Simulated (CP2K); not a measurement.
**AuCl (gold monochloride): a first try and a second**

Wanted: a single-point energy of AuCl (gold monochloride), IPEA1-xTB.

The calculation is run with CP2K 2026.2.

5 further runs of the same task are left out: 3 that didn't finish, 2 set aside as unsound or not needed.

### Step 1. The structure to begin with

AuCl has 2 atoms, charge 0, and is taken as a singlet. As SMILES, `[Cl][Au]`. The shape comes from GFN2-xTB, which is rough for such elements, and wasn't checked as a minimum.

Bond lengths: Cl1–Au2 2.237 Å.

### Step 2. Try one

The input, molecule.inp:

```
&GLOBAL
  PROJECT_NAME molecule
  RUN_TYPE ENERGY
  PRINT_LEVEL MEDIUM
&END GLOBAL

&FORCE_EVAL
  METHOD QUICKSTEP
  &DFT
    CHARGE 0
    MULTIPLICITY 1
    &QS
      METHOD XTB
      EPS_DEFAULT 1.0E-10
      &XTB
        GFN_TYPE TBLITE
        &TBLITE
          METHOD IPEA1
        &END TBLITE
        CHECK_ATOMIC_CHARGES F
      &END XTB
    &END QS
    ! no periodic images
    &POISSON
      PERIODIC NONE
      POISSON_SOLVER ANALYTIC
    &END POISSON
    ! self-consistent field
    &SCF
      SCF_GUESS ATOMIC
      EPS_SCF 1.0E-07
      MAX_SCF 62
      ADDED_MOS 4
      &DIAGONALIZATION
        ALGORITHM STANDARD
      &END DIAGONALIZATION
      &MIXING
        METHOD DIRECT_P_MIXING
        ALPHA 0.4
      &END MIXING
      &SMEAR ON
        METHOD FERMI_DIRAC
        ELECTRONIC_TEMPERATURE [K] 300
      &END SMEAR
    &END SCF
    &PRINT
      &MOMENTS
        PERIODIC F
        REFERENCE COM
        MAX_MOMENT 1
      &END MOMENTS
      &MO ON
        ENERGIES T
        OCCUPATION_NUMBERS T
        NDIGITS 6
        &EACH
          QS_SCF 0
        &END EACH
        ADD_LAST NUMERIC
      &END MO
      &HIRSHFELD OFF
      &END HIRSHFELD
    &END PRINT
  &END DFT
  ! atoms, cell and kinds
  &SUBSYS
    ! box in angstrom
    &CELL
      ABC [angstrom] 16.2 16 16
      PERIODIC NONE
    &END CELL
    &COORD
      SCALED T
      Cl   0.50617284   0.50000000   0.50000000
      Au   0.49382716   0.50000000   0.50000000
    &END COORD
  &END SUBSYS
&END FORCE_EVAL
```

The run is started by

```sh
OMP_NUM_THREADS=1 cp2k.psmp -i molecule.inp -o molecule.out
```

What it wrote:

```text
CP2K| version string:                                       CP2K version 2026.2
[...]
 GLOBAL| Method name                                                        CP2K
[...]
 GLOBAL| Run type                                                         ENERGY
[...]
                             - Atoms:                                          2
[...]
                             - Spherical basis functions:                     18
[...]
 *** WARNING in particle_methods.F:720 :: The distance between the atoms 1 ***
 *** and 2 is only 0.200 angstrom and thus smaller than the threshold of   ***
 *** 0.500 angstrom                                                        ***
[...]
 Number of electrons:                                                         18
[...]
  *** SCF run converged in    10 steps ***
[...]
  Fermi energy:                                                 0.02849564230521
[...]
 TB_DIPOLE| Moment [Debye]         -0.39936990       0.00000000       0.00000000
 TB_DIPOLE| Derivative [a.u.]       0.00000000       0.00000000       0.00000000
[...]
 ENERGY| Total FORCE_EVAL ( QS ) energy [hartree]           2538.000845214320634
[...]
```

It took 0.82 s on 1 thread of Intel Xeon 6975P-C (Granite Rapids), shared host; peak memory 0.19 GiB.

### Step 3. Diagnosis

The program ended normally, but the settings are unsound, so its numbers aren't properties of the molecule.

Cause: two atoms lie on top of or far too near each other. As the program read them, the closest atoms are 0.20 Å apart, against 2.24 Å in the sound input.

### Step 4. Try two

The input, job.inp:

```
&FORCE_EVAL
  METHOD QS
  &DFT
    CHARGE 0
    MULTIPLICITY 1
    &QS
      METHOD XTB
      EPS_DEFAULT 1.0E-10
      &XTB
        GFN_TYPE TBLITE
        &TBLITE
          METHOD IPEA1
        &END TBLITE
        CHECK_ATOMIC_CHARGES F
      &END XTB
    &END QS
    &POISSON
      PERIODIC NONE
      POISSON_SOLVER ANALYTIC
    &END POISSON
    &SCF
      SCF_GUESS ATOMIC
      EPS_SCF 1.0E-07
      MAX_SCF 150
      ADDED_MOS 4
      &DIAGONALIZATION
        ALGORITHM STANDARD
      &END DIAGONALIZATION
      &MIXING
        METHOD DIRECT_P_MIXING
        ALPHA 0.4
      &END MIXING
      &SMEAR ON
        METHOD FERMI_DIRAC
        ELECTRONIC_TEMPERATURE [K] 300
      &END SMEAR
    &END SCF
    &PRINT
      &MOMENTS
        PERIODIC F
        REFERENCE COM
        MAX_MOMENT 1
      &END MOMENTS
      &MO ON
        ENERGIES T
        OCCUPATION_NUMBERS T
        NDIGITS 6
        &EACH
          QS_SCF 0
        &END EACH
        ADD_LAST NUMERIC
      &END MO
      &HIRSHFELD OFF
      &END HIRSHFELD
    &END PRINT
  &END DFT
  &SUBSYS
    &CELL
      ABC [angstrom] 17.9 16.7 17
      PERIODIC NONE
    &END CELL
    &COORD
      SCALED T
      Cl   0.55318156   0.47961617   0.52813118
      Au   0.44681844   0.52038383   0.47186882
    &END COORD
  &END SUBSYS
&END FORCE_EVAL

&GLOBAL
  PROJECT job
  RUN_TYPE ENERGY
  PRINT_LEVEL MEDIUM
&END GLOBAL
```

The run is started by

```sh
OMP_NUM_THREADS=1 cp2k.psmp job.inp > job.out
```

What it wrote:

```text
CP2K| version string:                                       CP2K version 2026.2
[...]
 GLOBAL| Method name                                                        CP2K
[...]
 GLOBAL| Run type                                                         ENERGY
[...]
                             - Atoms:                                          2
[...]
                             - Spherical basis functions:                     18
[...]
 Number of electrons:                                                         18
[...]
  *** SCF run converged in    13 steps ***
[...]
  Fermi energy:                                                -0.32888518589696
[...]
 TB_DIPOLE| Moment [Debye]         -4.57876693       1.63733179      -2.30023022
 TB_DIPOLE| Derivative [a.u.]       0.00000000       0.00000000       0.00000000
[...]
 ENERGY| Total FORCE_EVAL ( QS ) energy [hartree]             -8.503959765083591
[...]
```

It took 0.82 s on 1 thread of Intel Xeon 6975P-C (Granite Rapids), shared host; peak memory 0.19 GiB.

### Step 5. Summary of results

At IPEA1-xTB:

| quantity | value |
| --- | --- |
| total energy | -8.50396 Eh |
| dipole moment (from atomic charges alone) | 5.38 D |
| HOMO energy | -11.12 eV |
| LUMO energy | -8.05 eV |
| HOMO–LUMO gap | 3.07 eV |

In words: The first attempt's energy was +69293.926 eV off this one. The dipole comes from point charges on the atoms alone, without atomic dipoles, so it is partial.
